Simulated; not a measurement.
# BeSi3Hg2: a trial structure relaxed, part 3 of 3

Aim: relax BeSi3Hg2 from this start, ScCo3B2 type (P6/mmm, No. 191), and see where it ends.

DFT PBE, scalar-relativistic, plane waves, PAW. Earlier steps stand in the parts before.

## Step 6: Results

The summary covers parts 1 to 3.

Formation energies count from the elements, computed with the same settings in runs not shown here.

Rows marked E are candidates relaxed earlier by the same steps.

```
candidate                           start  space group at the end  atoms  volume (Å³/atom)  energy above the lowest (meV/atom)  gap on the mesh (eV)  formation energy (eV/atom)
       E1  ZrCo3B2 type (P6/mmm, No. 191)                  P6/mmm      6             20.15                                 0.0                  0.00                      +0.705
        A  ScCo3B2 type (P6/mmm, No. 191)                  P6/mmm      6             20.15                                 0.0                  0.00                      +0.705
```

**Reading.** E1 and A end within 0.1 meV/atom of each other in the same space group, most likely the same structure. Other structures, not tried here, may lie lower. The lowest formation energy here, +0.70 eV/atom, is positive, so the elements lie lower than the structures tried; another structure of the compound can lie lower. The runs treat Hg without spin-orbit coupling.

Cost: 5 timed runs behind this (inputs of 6 atoms) took 4.8 s to 2.8 min of wall time each (median 2 min), on one thread of Arm Neoverse V1. Of these: PBE single point, 4.8 s; PBE cell relaxation (3 runs), 2 to 2.8 min each. Each time covers all that its run computed. The hosts were shared with other jobs. The program was a development build.
